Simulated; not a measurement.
# VCoC6N6: from a guess to a relaxed structure, part 2 of 4

Aim: relax a trial structure of VCoC6N6 and see where it ends.

DFT PBE, scalar-relativistic, plane waves, PAW. The steps go on from the part before.

## Step 3: Rough relaxation on the coarse mesh

File input.yaml:

```yaml
crystal:
  lattice:
    - [0.0, 5.0945, 5.0945]
    - [5.0945, 0.0, 5.0945]
    - [5.0945, 5.0945, 0.0]
  atoms:
    - { symbol: V, position: [0.5, 0.5, 0.5], spin: 2.0 }
    - { symbol: Co, position: [0.0, 0.0, 0.0], spin: 3.0 }
    - { symbol: C, position: [0.81185592, 0.18814408, 0.18814408] }
    - { symbol: C, position: [0.18814408, 0.81185592, 0.18814408] }
    - { symbol: C, position: [0.18814408, 0.18814408, 0.81185592] }
    - { symbol: C, position: [0.18814408, 0.81185592, 0.81185592] }
    - { symbol: C, position: [0.81185592, 0.18814408, 0.81185592] }
    - { symbol: C, position: [0.81185592, 0.81185592, 0.18814408] }
    - { symbol: "N", position: [0.6970262, 0.3029738, 0.3029738] }
    - { symbol: "N", position: [0.3029738, 0.6970262, 0.3029738] }
    - { symbol: "N", position: [0.3029738, 0.3029738, 0.6970262] }
    - { symbol: "N", position: [0.3029738, 0.6970262, 0.6970262] }
    - { symbol: "N", position: [0.6970262, 0.3029738, 0.6970262] }
    - { symbol: "N", position: [0.6970262, 0.6970262, 0.3029738] }
basis:
  ecutwfc: 420
kpoints:
  mp_grid: { grid: [4, 4, 4] }
hamiltonian:
  xc: pbe
scf:
  occupations: { method: gaussian, width: 0.1 }
  lower_state_search: "off"
output:
  forces: true
  stress: true
  eigenvalues: true
  populations: true
magnetization:
  spin_polarized: true
relax:
  adjacent_minimum: "off"
  f_tol: 0.04
  max_steps: 70
  cell: { stress_tol: 0.4 }
```

Run with:

```console
dft run input.yaml --threads 1 --pin off --max-ram 2560MiB --backend cpu --events-out ev --progress --plain --runs-dir out
```

Output:

```text
Warning: RAYON_NUM_THREADS=1 ignored (pool sized by the plan → 1); use --threads N
Engine: dft, x86_64-unknown-linux-gnu
Pseudopotentials: kind: paw
Pseudopotential: V, paw, valence charge 13, recommended cutoff 420 eV (normal), V.paw
Pseudopotential: Co, paw, valence charge 17, recommended cutoff 420 eV (normal), Co.paw
Pseudopotential: C, paw, valence charge 4, recommended cutoff 420 eV (normal), C.paw
Pseudopotential: N, paw, valence charge 5, recommended cutoff 420 eV (normal), N.paw
Functional definition: PBE
  parameter kappa = 0.804
  parameter beta = 0.06672455060314922
  exchange = pbe_x(kappa = kappa, mu = beta*pi^2/3)
  correlation = pbe_c(beta = beta)
Crystal: 14 atoms, lattice volume = 264.445 Å³
Basis set: ecut = 420 eV, 5065 PW (Γ), exchange–correlation on 100×100×100 points (8 copies of the dense FFT grid, shifted against one another)
Bands: 59, of which v1, the nominal top of the filled ones, is band 42 counted from 1 (41 counted from 0)
Symmetry: 48 space group operations
Space group: Fm-3m (ITA 225), of the structure as read, at distance tolerance 6.4e-5 Å
Magnetic group: BNS 225.116 (UNI 1618), of the structure as read, at distance tolerance 6.4e-5 Å
k-points: 8 of 64
Non-local potential: V, projectors of the file, l = 0: 3, l = 1: 2, l = 2: 3, l = 3: 1
Non-local potential: Co, projectors of the file, l = 0: 3, l = 1: 2, l = 2: 3, l = 3: 1
Non-local potential: C, projectors of the file, l = 0: 2, l = 1: 2, l = 2: 1
Non-local potential: N, projectors of the file, l = 0: 2, l = 1: 2, l = 2: 1
PAW form: soft (Blöchl's): semilocal exchange-correlation on the pseudo side does not see the compensation charge
PAW one-centre angular grid: V, 590 points (default); XC on 64 Gauss nodes
PAW one-centre angular grid: Co, 590 points (default); XC on 64 Gauss nodes
PAW one-centre angular grid: C, 110 points (default); XC on 64 Gauss nodes
PAW one-centre angular grid: N, 110 points (default); XC on 64 Gauss nodes
Initial density: superposition of atomic densities (chi_scale 0.1, normalization cell, long waves kept (reshape's long-wave potential 0.10 eV rms))
Starting moments: Σ|m| = 5 μB on 2 of 14 sites
Initial wavefunctions: pseudopotential atomic-orbital guess
Functional: x = pbe(κ = 0.804, μ = 0.2195149727645171), c = pbe(β = 0.06672455060314922)
SCF iter   1: F=—  HF=-11856.851165 eV  |F-HF|=—  |Δ(HF+E_count)|=         —  Δρ=1.39e-1 (↑6.43e-2 ↓1.39e-1)  dr2=8.91e1  dr2_m=9.00e0  M=2.000 μB ∫|m|=2.418 μB  β_m=0.30  ethr=3.10e-3  ⟨swp⟩=4.9  Hψ=3932  notcnv=0  defer=26
preconditioner: auto → none  [metal: Δε(μ)=0.055 eV  Ē_g=11.345 eV  σ=0.100 eV  W_gap=0.29  n_scr=58 (ndim 8)  ℏωp=18.8 eV  f_vac=0.282  D(μ)=10.08/eV (n_scr^D=64)  sad-step TF]
SCF iter   2: F=—  HF=-11854.175508 eV  |F-HF|=—  |Δ(HF+E_count)|=    2.68e0  Δρ=1.18e-1 (↑1.18e-1 ↓1.04e-1)  dr2=1.24e2  dr2_m=4.52e-1  M=4.000 μB ∫|m|=4.271 μB  β_m=0.30  ethr=3.10e-3  ⟨swp⟩=4.0  Hψ=2228  notcnv=0  defer=151
preconditioner: auto → Resta (q_TF=auto, 2.254 Å⁻¹)  ε∞=4.0  [insulator: Δε(μ)=0.335 eV  Ē_g=10.912 eV  σ=0.100 eV  W_gap=0.51  n_scr=58 (ndim 8)  ℏωp=18.8 eV  f_vac=0.275  D(μ)=5.45/eV (n_scr^D=26)  ε∞_Penn≈4.0]
spin=Collinear: Resta preconditioning applied to the charge; magnetization (m = ρ↑ − ρ↓) channel mixes plain (no charge-response kernel on spin).
SCF iter   3: F=—  HF=-11848.720847 eV  |F-HF|=—  |Δ(HF+E_count)|=    5.45e0  Δρ=7.24e-2 (↑3.83e-2 ↓7.24e-2)  dr2=1.53e1  dr2_m=5.50e0  M=2.000 μB ∫|m|=2.454 μB  β_m=0.30  ethr=3.10e-3  ⟨swp⟩=3.1  Hψ=1976  notcnv=0  defer=157
SCF iter   4: F=—  HF=-11846.026605 eV  |F-HF|=—  |Δ(HF+E_count)|=    2.69e0  Δρ=4.20e-2 (↑4.20e-2 ↓3.54e-2)  dr2=3.00e0  dr2_m=3.17e0  M=2.000 μB ∫|m|=2.524 μB  β_m=0.30  ethr=3.10e-3  ⟨swp⟩=2.3  Hψ=1792  notcnv=0  defer=145
SCF iter   5: F=—  HF=-11846.039343 eV  |F-HF|=—  |Δ(HF+E_count)|=   1.27e-2  Δρ=3.82e-2 (↑2.14e-2 ↓3.82e-2)  dr2=2.29e0  dr2_m=1.91e0  M=2.000 μB ∫|m|=2.570 μB  β_m=0.30  ethr=3.10e-3  ⟨swp⟩=2.8  Hψ=1825  notcnv=0  defer=168
SCF iter   6: F=—  HF=-11845.833823 eV  |F-HF|=—  |Δ(HF+E_count)|=   2.06e-1  Δρ=2.40e-2 (↑2.40e-2 ↓1.82e-2)  dr2=2.32e-1  dr2_m=1.04e0  M=2.000 μB ∫|m|=2.519 μB  β_m=0.30  ethr=2.73e-3  ⟨swp⟩=2.2  Hψ=1204  notcnv=0  defer=176
SCF iter   7: F=—  HF=-11845.960581 eV  |F-HF|=—  |Δ(HF+E_count)|=   1.27e-1  Δρ=1.92e-2 (↑1.92e-2 ↓1.45e-2)  dr2=4.06e-1  dr2_m=6.45e-1  M=2.000 μB ∫|m|=2.501 μB  β_m=0.30  ethr=2.76e-4  ⟨swp⟩=2.1  Hψ=1684  notcnv=0  defer=180
SCF iter   8: F=—  HF=-11845.965049 eV  |F-HF|=—  |Δ(HF+E_count)|=   4.47e-3  Δρ=1.41e-2 (↑1.41e-2 ↓1.16e-2)  dr2=5.09e-2  dr2_m=3.95e-1  M=2.000 μB ∫|m|=2.459 μB  β_m=0.30  ethr=2.76e-4  ⟨swp⟩=2.4  Hψ=1524  notcnv=0  defer=180
SCF iter   9: F=—  HF=-11846.005261 eV  |F-HF|=—  |Δ(HF+E_count)|=   4.02e-2  Δρ=1.20e-2 (↑8.65e-3 ↓1.20e-2)  dr2=6.40e-2  dr2_m=2.51e-1  M=2.000 μB ∫|m|=2.432 μB  β_m=0.30  ethr=6.05e-5  ⟨swp⟩=2.2  Hψ=1450  notcnv=0  defer=180
Mixer restart at iter 9: flushing history
spin-set hold released at iteration 9 (site moments contracting): the magnetisation degrees of freedom join the quasi-Newton model from the next iteration; the mixer history was flushed
SCF iter  10: F=—  HF=-11846.018280 eV  |F-HF|=—  |Δ(HF+E_count)|=   1.30e-2  Δρ=1.00e-2 (↑1.00e-2 ↓6.18e-3)  dr2=2.93e-2  dr2_m=1.58e-1  M=2.000 μB ∫|m|=2.429 μB  β_m=0.58  ethr=6.05e-5  ⟨swp⟩=2.0  Hψ=1501  notcnv=0  defer=180
SCF iter  11: F=—  HF=-11846.061221 eV  |F-HF|=—  |Δ(HF+E_count)|=   4.29e-2  Δρ=1.09e-2 (↑1.29e-3 ↓1.09e-2)  dr2=2.92e-1  dr2_m=6.01e-2  M=2.000 μB ∫|m|=2.414 μB  β_m=0.70  ethr=3.49e-5  ⟨swp⟩=2.0  Hψ=1548  notcnv=0  defer=180
SCF iter  12: F=—  HF=-11846.077509 eV  |F-HF|=—  |Δ(HF+E_count)|=   1.63e-2  Δρ=5.96e-3 (↑5.96e-3 ↓3.91e-3)  dr2=2.19e-1  dr2_m=3.89e-3  M=2.000 μB ∫|m|=2.405 μB  β_m=0.50  ethr=3.49e-5  ⟨swp⟩=2.2  Hψ=1846  notcnv=0  defer=172
SCF iter  13: F=—  HF=-11846.046578 eV  |F-HF|=—  |Δ(HF+E_count)|=   3.09e-2  Δρ=8.23e-4 (↑8.23e-4 ↓4.21e-4)  dr2=2.85e-3  dr2_m=2.66e-4  M=2.000 μB ∫|m|=2.417 μB  β_m=0.66  ethr=3.49e-5  ⟨swp⟩=2.0  Hψ=1555  notcnv=0  defer=172
SCF iter  14: F=—  HF=-11846.046400 eV  |F-HF|=—  |Δ(HF+E_count)|=   1.78e-4  Δρ=2.46e-4 (↑2.46e-4 ↓1.37e-4)  dr2=2.73e-4  dr2_m=3.27e-5  M=2.000 μB ∫|m|=2.424 μB  β_m=0.62  ethr=3.39e-6  ⟨swp⟩=2.0  Hψ=1126  notcnv=0  defer=172
SCF iter  15: F=—  HF=-11846.046347 eV  |F-HF|=—  |Δ(HF+E_count)|=   5.34e-5  Δρ=9.51e-5 (↑7.67e-5 ↓9.51e-5)  dr2=4.39e-5  dr2_m=7.43e-6  M=2.000 μB ∫|m|=2.426 μB  β_m=0.70  ethr=3.25e-7  ⟨swp⟩=2.0  Hψ=1294  notcnv=0  defer=172
SCF iter  16: F=—  HF=-11846.046066 eV  |F-HF|=—  |Δ(HF+E_count)|=   2.80e-4  Δρ=5.95e-5 (↑5.44e-5 ↓5.95e-5)  dr2=2.31e-5  dr2_m=1.19e-6  M=2.000 μB ∫|m|=2.429 μB  β_m=0.85  ethr=5.23e-8  ⟨swp⟩=1.9  Hψ=1077  notcnv=0  defer=172
SCF iter  17: F=—  HF=-11846.046053 eV  |F-HF|=—  |Δ(HF+E_count)|=   1.38e-5  Δρ=8.51e-6 (↑6.64e-6 ↓8.51e-6)  dr2=4.89e-7  dr2_m=6.84e-8  M=2.000 μB ∫|m|=2.431 μB  β_m=0.93  ethr=2.75e-8  ⟨swp⟩=2.1  Hψ=1077  notcnv=0  defer=172
SCF iter  18: F=—  HF=-11846.046051 eV  |F-HF|=—  |Δ(HF+E_count)|=   1.57e-6  Δρ=5.62e-6 (↑3.47e-6 ↓5.62e-6)  dr2=1.52e-7  dr2_m=6.08e-9  M=2.000 μB ∫|m|=2.431 μB  β_m=0.93  ethr=5.83e-10  ⟨swp⟩=2.0  Hψ=1232  notcnv=0  defer=172
SCF iter  19: F=—  HF=-11846.046051 eV  |F-HF|=—  |Δ(HF+E_count)|=   9.65e-8  Δρ=4.15e-6 (↑4.15e-6 ↓3.42e-6)  dr2=1.22e-7  dr2_m=4.75e-10  M=2.000 μB ∫|m|=2.432 μB  β_m=0.75  ethr=1.19e-10  ⟨swp⟩=11.1  Hψ=4630  notcnv=0
SCF iter  20: F=-11846.046051 eV  HF=-11846.046051 eV  |F-HF|=1.61e-8  |Δ(HF+E_count)|=   1.31e-8  Δρ=1.51e-6 (↑1.51e-6 ↓1.23e-6)  dr2=1.54e-8  dr2_m=8.10e-11  M=2.000 μB ∫|m|=2.432 μB  ethr=1.19e-10  ⟨swp⟩=3.1  Hψ=2353  notcnv=0
SCF 1 converged in 20 iterations: F = -11846.046051 eV  dr2 = 1.54e-8
relax step   1: F+E_penalty+E_count = -11846.04605081 eV  Δ(F+E_penalty+E_count) = +0.000e0 eV  max|allowed force component| = 6.208e-1 eV/Å  Δτ_max = 0.0000 Å  P = -1.516 GPa  Ω = 264.445 Å³  (20 SCF iters, dr2 threshold 1.00e-7 eV, accepted)
[... 19 lines left out ...]
relax step   2: F+E_penalty+E_count = -11846.14983827 eV  Δ(F+E_penalty+E_count) = -1.038e-1 eV  max|allowed force component| = 3.458e-1 eV/Å  Δτ_max = 0.0192 Å  P = -0.657 GPa  Ω = 262.359 Å³  energy of the carried Pulay correction = +4.584e-3 eV  (10 SCF iters, dr2 threshold 1.40e-6 eV, accepted)
[... 15 lines left out ...]
relax step   3: F+E_penalty+E_count = -11846.18406776 eV  Δ(F+E_penalty+E_count) = -3.423e-2 eV  max|allowed force component| = 5.823e-2 eV/Å  Δτ_max = 0.0193 Å  P = +0.069 GPa  Ω = 259.797 Å³  energy of the carried Pulay correction = +1.026e-2 eV  (9 SCF iters, dr2 threshold 1.40e-6 eV, accepted)
[... 11 lines left out ...]
relax step   4: F+E_penalty+E_count = -11846.18370885 eV  Δ(F+E_penalty+E_count) = +3.589e-4 eV  max|allowed force component| = 2.010e-3 eV/Å  Δτ_max = 0.0019 Å  P = -0.002 GPa  Ω = 260.110 Å³  energy of the carried Pulay correction = +9.567e-3 eV  (7 SCF iters, dr2 threshold 2.12e-7 eV, accepted)
[... 12 lines left out ...]
relax step   5: F+E_penalty+E_count = -11846.17513345 eV  Δ(F+E_penalty+E_count) = +8.575e-3 eV  max|allowed force component| = 2.161e-3 eV/Å  Δτ_max = 0.0000 Å  P = -0.054 GPa  Ω = 260.110 Å³  stress off target by 5.38e-2 GPa  SCF on the basis re-selected at this cell (its energy is not comparable with the rows above)  (7 SCF iters)
basis re-selected at this cell: Δ(F+E_penalty+E_count) = +8.575e-3 eV, ΔP = -0.051 GPa vs the last step (what re-selecting the basis moved, of the pressure what is left beyond the Pulay correction that the steps carried, after the strain that the cell walked since its last selection, with what the two solves' SCF thresholds leave and, on support functions, any second-order correction that the steps lacked; it is no measure of the basis error at this ecutwfc). The dense FFT grid was sized anew with the basis: this SCF ran on 48×48×48 points, the steps before it on 50×50×50, so part of this shift can come from that change (see relax.cell in the input reference). This SCF's stress stands 5.38e-2 GPa from its target on what of the cell is left free (relax.cell.stress_tol is 4.00e-1 GPa) and its largest allowed force component is 2.16e-3 eV/Å (relax.f_tol is 4.00e-2 eV/Å): within both
SCF converged after 7 iterations
Magnetization: 2.0000 μB (43.0000 up, 41.0000 down)
Absolute magnetization: 2.4151 μB (∫|ρ↑−ρ↓|, with the PAW one-centre terms)
Spin contamination: 0.0193 ħ² per cell (⟨S²⟩ above its minimum at these occupations)
Per-site moments (μB) at R_I (Å): [(1.3756281920523177, 0.8372470625953166), (0.03784083518160095, 0.7713934703171828), (0.015882381973345745, 0.4812948242373853), (0.015882381973345783, 0.4812948242373853), (0.015882381973345773, 0.48129482423738557), (0.01588238197334575, 0.4812948242373851), (0.015882381973345756, 0.4812948242373851), (0.01588238197334573, 0.48129482423738473), (-0.016434218249208266, 0.4812948242373853), (-0.01643421824920825, 0.4812948242373853), (-0.016434218249208286, 0.48129482423738557), (-0.01643421824920826, 0.4812948242373851), (-0.016434218249208304, 0.4812948242373851), (-0.0164342182492082, 0.48129482423738473)]
Free energy (F): -11846.175133 eV
Harris-Foulkes:  -11846.175133 eV  (|F-HF|=1.29e-10)
Internal energy: -11846.110055 eV  (E = F + TS)
E sigma→0 (E₀):  -11846.142594 eV
Entropy (-TS):   -0.065079 eV (-4.648 meV/atom)
Fermi energy:    0.972590 eV
--- Per-component energies (eV) ---
  E_band       = -1295.769907
  E_kinetic    = 2076.422942
  E_local      = -12361.768323  (includes V_loc(G=0)·N_el)
  E_nonlocal   = 843.672569
  E_hartree    = 5064.428621
  E_xc         = -920.571189
  E_vxc        = -1160.815478  (∫ρ·V_xc dr)
  E_paw        = -3976.731111  (= ΣΔE_a)
  E_vpaw       = -822.140546  (= ΣTr[D̂ρ^β])
  E_aug_tail   = 0.000953  (compensation charges beyond the density's cutoff)
  E_ewald      = -2571.564517
  E_smearing   = -0.065079  (= −TS)
  E_closure    = -0.000000  (closes the sum)
  Σ components = -11846.175133   (vs F -11846.175133, Δ=0.00e0)
--- Forces (eV/Å), atoms counted from 1 ---
  atom   1  V      0.00000000    -0.00000000    -0.00000000
  atom   2  Co    -0.00000000    -0.00000000    -0.00000000
  atom   3  C     -0.00216069    -0.00000000    -0.00000000
  atom   4  C     -0.00000000    -0.00216069    -0.00000000
  atom   5  C     -0.00000000    -0.00000000    -0.00216069
  atom   6  C      0.00216069     0.00000000     0.00000000
  atom   7  C     -0.00000000     0.00216069    -0.00000000
  atom   8  C      0.00000000     0.00000000     0.00216069
  atom   9  N     -0.00051533     0.00000000     0.00000000
  atom  10  N      0.00000000    -0.00051533     0.00000000
  atom  11  N      0.00000000     0.00000000    -0.00051533
  atom  12  N      0.00051533    -0.00000000    -0.00000000
  atom  13  N     -0.00000000     0.00051533    -0.00000000
  atom  14  N     -0.00000000    -0.00000000     0.00051533
  max |Σ_I F_I| component: 2.82e-17 eV/Å
--- Stress (GPa, compression-positive) ---
       -0.053835      -0.000000      -0.000000
       -0.000000      -0.053835      -0.000000
       -0.000000      -0.000000      -0.053835
  P = ⅓ Tr σ = -0.0538 GPa (-0.538 kbar)
--- Band table (eV; the first three rows and the last of 16) ---
  k-point 0 ↑: bands = ["-95.2117", "-64.3384", "-58.4488", "-58.4488", "-58.4488", "-38.1513", "-38.1513", "-38.1513", "-16.9736", "-16.6746", "-16.6746", "-16.6746", "-16.6110", "-16.6110", "-8.7737", "-6.3102", "-6.3102", "-6.1526", "-6.1526", "-6.1526", "-6.0568", "-4.6522", "-4.6522", "-4.2770", "-4.2770", "-4.2770", "-3.4804", "-3.4804", "-3.4804", "-2.5365", "-2.5365", "-2.5365", "-2.3507", "-2.3507", "-2.3507", "-1.9141", "-1.9141", "-1.9141", "-1.5803", "-1.5803", "-1.5803", "0.9198", "0.9198", "0.9198", "3.1374", "3.1374", "4.7355", "4.7355", "5.2372", "5.2372", "5.2372", "5.4666", "5.4666", "5.4666", "5.8744", "6.1099", "6.1099", "6.1099", "7.7642"]
[... 3 lines left out ...]
--- Relaxed structure (4 steps of the walk, 4 accepted, 1 SCFs on fresh bases) ---
  F+E_penalty+E_count = -11846.17513345 eV   max|allowed force component| = 2.161e-3 eV/Å   (the final SCF, on the basis selected at the relaxed cell)
  cell:  # Å, volume = 260.1098 Å³
    - [-9.07613143359527e-34, 5.0665099567269944, 5.0665099567269944]
    - [5.0665099567269944, -3.59860649823251e-34, 5.0665099567269944]
    - [5.0665099567269944, 5.0665099567269944, 1.974456662747041e-34]
  atoms:
    - { symbol: V, position: [0.49999999999999994, 0.49999999999999994, 0.49999999999999994] }
    - { symbol: Co, position: [-1.2161038346513773e-19, 6.080519173256868e-20, 3.0402595866284324e-20] }
    - { symbol: C, position: [0.8154503995355248, 0.1845496004644751, 0.18454960046447516] }
    - { symbol: C, position: [0.1845496004644751, 0.8154503995355248, 0.18454960046447516] }
    - { symbol: C, position: [0.1845496004644751, 0.1845496004644751, 0.8154503995355248] }
    - { symbol: C, position: [0.18454960046447522, 0.8154503995355247, 0.8154503995355247] }
    - { symbol: C, position: [0.8154503995355247, 0.18454960046447522, 0.8154503995355247] }
    - { symbol: C, position: [0.8154503995355247, 0.8154503995355247, 0.18454960046447522] }
    - { symbol: N, position: [0.7003045356716435, 0.29969546432835636, 0.2996954643283563] }
    - { symbol: N, position: [0.29969546432835636, 0.7003045356716435, 0.2996954643283563] }
    - { symbol: N, position: [0.29969546432835636, 0.29969546432835636, 0.7003045356716435] }
    - { symbol: N, position: [0.29969546432835625, 0.7003045356716436, 0.7003045356716435] }
    - { symbol: N, position: [0.7003045356716436, 0.29969546432835625, 0.7003045356716435] }
    - { symbol: N, position: [0.7003045356716436, 0.7003045356716436, 0.29969546432835625] }
--- Löwdin populations: 14 sites ---
  site symbol       q [e]    m [muB]
     0      V     11.7736     1.8264
     1     Co     16.2299     0.0279
     2      C      3.9785     0.0659
     3      C      3.9785     0.0659
     4      C      3.9785     0.0659
     5      C      3.9785     0.0659
     6      C      3.9785     0.0659
     7      C      3.9785     0.0659
     8      N      5.2327    -0.0427
     9      N      5.2327    -0.0427
    10      N      5.2327    -0.0427
    11      N      5.2327    -0.0427
    12      N      5.2327    -0.0427
    13      N      5.2327    -0.0427
  spilling = 0.008679 (of n_electrons = 84.000000)
```

Wall time 65 s (1 thread of Intel Xeon Platinum 8488C (Sapphire Rapids), shared host); peak memory 0.77 GiB.

The steps of the relaxation:

```csv
step,energy from step 1 (eV/cell),largest force component (eV/Å),pressure (GPa),volume (Å³)
1,0.0000,0.6208,-1.52,264.44
2,-0.1038,0.3458,-0.66,262.36
3,-0.1380,0.0582,0.07,259.80
4,-0.1377,0.0020,0.00,260.11
5,-0.1291,0.0022,-0.05,260.11
```

Step 1 is the start. Step 5 repeats the geometry before it on a plane-wave basis chosen anew for that cell, so its energy need not be comparable with the rows above.

|  | before | after | change |
| --- | --- | --- | --- |
| a (Å) | 7.205 | 7.165 | -0.5 % |
| b (Å) | 7.205 | 7.165 | -0.5 % |
| c (Å) | 7.205 | 7.165 | -0.5 % |
| volume (Å³/atom) | 18.89 | 18.58 | -1.6 % |
| shortest distance (Å) | 1.170 | 1.167 | -0.3 % |
| space group (0.01 Å) | Fm-3m | Fm-3m | same |

Forces and stress were held to the start's 48 operations: a distortion of lower symmetry was not tested.

By site:

| atom | moment in the atom's sphere (μB) | Löwdin electrons |
| --- | --- | --- |
| V1 | 1.38 | 11.77 |
| Co2 | 0.04 | 16.23 |
| C3 | 0.02 | 3.98 |
| C4 | 0.02 | 3.98 |
| C5 | 0.02 | 3.98 |
| C6 | 0.02 | 3.98 |
| C7 | 0.02 | 3.98 |
| C8 | 0.02 | 3.98 |
| N9 | -0.02 | 5.23 |
| N10 | -0.02 | 5.23 |
| N11 | -0.02 | 5.23 |
| N12 | -0.02 | 5.23 |
| N13 | -0.02 | 5.23 |
| N14 | -0.02 | 5.23 |

The Löwdin counts miss 0.73 of the 84 electrons, which the atomic orbitals do not span, so they are no charges.

(Part 2 of 4 ends here.)
